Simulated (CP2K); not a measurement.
# SiSbH5 (SMILES [SiH3][SbH2]): GFN2-xTB

What is the energy difference between two shapes of SiSbH5 at GFN2-xTB? 

The calculation is run with CP2K 2026.2.

1 further run of the same task is left out (it didn't finish).

## (1) The structure to begin with

SiSbH5: 7 atoms, total charge 0, spin state singlet. As SMILES, `[SiH3][SbH2]`. Geometry: a GFN2-xTB relaxation, a rough one for these elements and not checked as a minimum.

Bond lengths: Si1–Sb2 2.534 Å, Si1–H3 1.462 Å, Si1–H4 1.462 Å, Si1–H5 1.461 Å, Sb2–H6 1.692 Å, Sb2–H7 1.692 Å. Angles: Si1–Sb2–H6 90.7°, Si1–Sb2–H7 90.7°, Sb2–Si1–H3 108.9°, Sb2–Si1–H4 108.9°, Sb2–Si1–H5 116.6°, H6–Sb2–H7 88.4°, H3–Si1–H4 107.4°, H3–Si1–H5 107.4°, H4–Si1–H5 107.4°.

## (2) The energy at GFN2-xTB

molecule.xyz

```xyz
7

Si    -0.638250    -0.507830    -0.431280
Sb     1.152500     0.122750     1.246340
H     -1.858410    -0.864310     0.291330
H     -0.202260    -1.694470    -1.165980
H     -0.996400     0.508900    -1.417390
H      0.443140     1.643530     1.463050
H      2.099680     0.791430     0.013930
```

molecule.inp

```
&GLOBAL
  PROJECT_NAME molecule
  RUN_TYPE ENERGY
  PRINT_LEVEL MEDIUM
&END GLOBAL

&FORCE_EVAL
  METHOD Quickstep
  &DFT
    # Quickstep
    &QS
      METHOD XTB
      EPS_DEFAULT 1.0E-10
      &XTB
        GFN_TYPE TBLITE
        &TBLITE
          METHOD GFN2
        &END TBLITE
        CHECK_ATOMIC_CHARGES F
      &END XTB
    &END QS
    # no periodic images
    &POISSON
      PERIODIC NONE
      POISSON_SOLVER ANALYTIC
    &END POISSON
    # self-consistent field
    &SCF
      SCF_GUESS ATOMIC
      EPS_SCF 1.0E-06
      MAX_SCF 150
      ADDED_MOS 2
      &DIAGONALIZATION
        ALGORITHM STANDARD
      &END DIAGONALIZATION
      &MIXING
        METHOD DIRECT_P_MIXING
        ALPHA 0.4
      &END MIXING
      &SMEAR ON
        METHOD FERMI_DIRAC
        ELECTRONIC_TEMPERATURE [K] 300
      &END SMEAR
    &END SCF
    &PRINT
      &MOMENTS
        PERIODIC F
        REFERENCE COM
        MAX_MOMENT 1
      &END MOMENTS
      &MO ON
        ENERGIES T
        OCCUPATION_NUMBERS T
        NDIGITS 6
        &EACH
          QS_SCF 0
        &END EACH
        ADD_LAST NUMERIC
      &END MO
      &HIRSHFELD OFF
      &END HIRSHFELD
    &END PRINT
  &END DFT
  &SUBSYS
    &CELL
      ABC 16 15.3 14.9
      PERIODIC NONE
    &END CELL
    &TOPOLOGY
      COORD_FILE_NAME molecule.xyz
      COORD_FILE_FORMAT XYZ
      &CENTER_COORDINATES
      &END CENTER_COORDINATES
    &END TOPOLOGY
  &END SUBSYS
&END FORCE_EVAL
```

Command:

```sh
$ OMP_NUM_THREADS=1 cp2k.psmp -i molecule.inp -o molecule.out
```

What it wrote:

```text
CP2K| version string:                                       CP2K version 2026.2
[...]
 GLOBAL| Method name                                                        CP2K
[...]
 GLOBAL| Run type                                                         ENERGY
[...]
                             - Atoms:                                          7
[...]
                             - Spherical basis functions:                     23
[...]
 Number of electrons:                                                         14
[...]
  *** SCF run converged in    13 steps ***
[...]
  Fermi energy:                                                -0.24331837679169
[...]
 TB_DIPOLE| Moment [Debye]         -0.38827188      -1.03912754       0.16920459
 TB_DIPOLE| Derivative [a.u.]       0.00000000       0.00000000       0.00000000
[...]
 ENERGY| Total FORCE_EVAL ( QS ) energy [hartree]             -6.467402736511471
[...]
```

It took 0.26 s on 1 thread of Arm Neoverse V1, shared host.

## (3) The distorted shape

molecule.xyz

```xyz
7

Si    -0.473614    -0.487329    -0.429843
Sb     1.000782     0.147079     1.259110
H     -1.810307    -0.845952     0.318497
H     -0.272967    -1.766551    -1.068784
H     -0.962040     0.512938    -1.409193
H      0.249356     1.733349     1.475383
H      2.126432     0.750980    -0.076327
```

run.inp

```
&global
  project_name run
  run_type ENERGY
  print_level MEDIUM
&end global

&force_eval
  method Quickstep
  &dft
    &qs
      method XTB
      eps_default 1.0E-10
      &xtb
        gfn_type TBLITE
        &tblite
          method GFN2
        &end tblite
        check_atomic_charges F
      &end xtb
    &end qs
    # cluster boundary conditions
    &poisson
      periodic NONE
      poisson_solver ANALYTIC
    &end poisson
    # self-consistent field
    &scf
      scf_guess ATOMIC
      eps_scf 1.0E-06
      max_scf 150
      added_mos 2
      &diagonalization
        algorithm STANDARD
      &end diagonalization
      &mixing
        method DIRECT_P_MIXING
        alpha 0.4
      &end mixing
      &smear ON
        method FERMI_DIRAC
        electronic_temperature [K] 300
      &end smear
    &end scf
    &print
      &moments
        periodic F
        reference COM
        max_moment 1
      &end moments
      &mo ON
        energies T
        occupation_numbers T
        ndigits 6
        &each
          qs_scf 0
        &end each
        add_last NUMERIC
      &end mo
      &hirshfeld OFF
      &end hirshfeld
    &end print
  &end dft
  &subsys
    # vacuum box
    &cell
      abc 15.9 15.5 14.9
      periodic NONE
    &end cell
    &topology
      coord_file_name molecule.xyz
      coord_file_format XYZ
      &center_coordinates
      &end center_coordinates
    &end topology
  &end subsys
&end force_eval
```

Command:

```sh
$ OMP_NUM_THREADS=1 cp2k.psmp -i run.inp -o run.out
```

What it wrote:

```text
CP2K| version string:                                       CP2K version 2026.2
[...]
 GLOBAL| Method name                                                        CP2K
[...]
 GLOBAL| Run type                                                         ENERGY
[...]
                             - Atoms:                                          7
[...]
                             - Spherical basis functions:                     23
[...]
 Number of electrons:                                                         14
[...]
  *** SCF run converged in    13 steps ***
[...]
  Fermi energy:                                                -0.27216254035408
[...]
 TB_DIPOLE| Moment [Debye]         -0.03940484      -1.16325204       0.22022478
 TB_DIPOLE| Derivative [a.u.]       0.00000000       0.00000000       0.00000000
[...]
 ENERGY| Total FORCE_EVAL ( QS ) energy [hartree]             -6.446635171816567
[...]
```

It took 0.26 s on 1 thread of Arm Neoverse V1, shared host.

## (4) Results

Level: GFN2-xTB.

| quantity | value |
| --- | --- |
| first shape: total energy | -6.46740 Eh |
| first shape: dipole moment (from atomic charges alone) | 1.12 D |
| first shape: HOMO energy | -9.64 eV |
| first shape: LUMO energy | -5.70 eV |
| first shape: HOMO–LUMO gap | 3.93 eV |
| distorted shape: total energy | -6.44664 Eh |
| distorted shape: dipole moment (from atomic charges alone) | 1.18 D |
| distorted shape: HOMO energy | -10.03 eV |
| distorted shape: LUMO energy | -6.49 eV |
| distorted shape: HOMO–LUMO gap | 3.53 eV |
| energy change with the atoms displaced | 0.565 eV |

What this shows: With the atoms displaced the energy rises by 0.57 eV (13.0 kcal/mol). The dipole (first shape) comes from point charges on the atoms alone, without atomic dipoles, so it is partial. The dipole (distorted shape) comes from point charges on the atoms alone, without atomic dipoles, so it is partial.
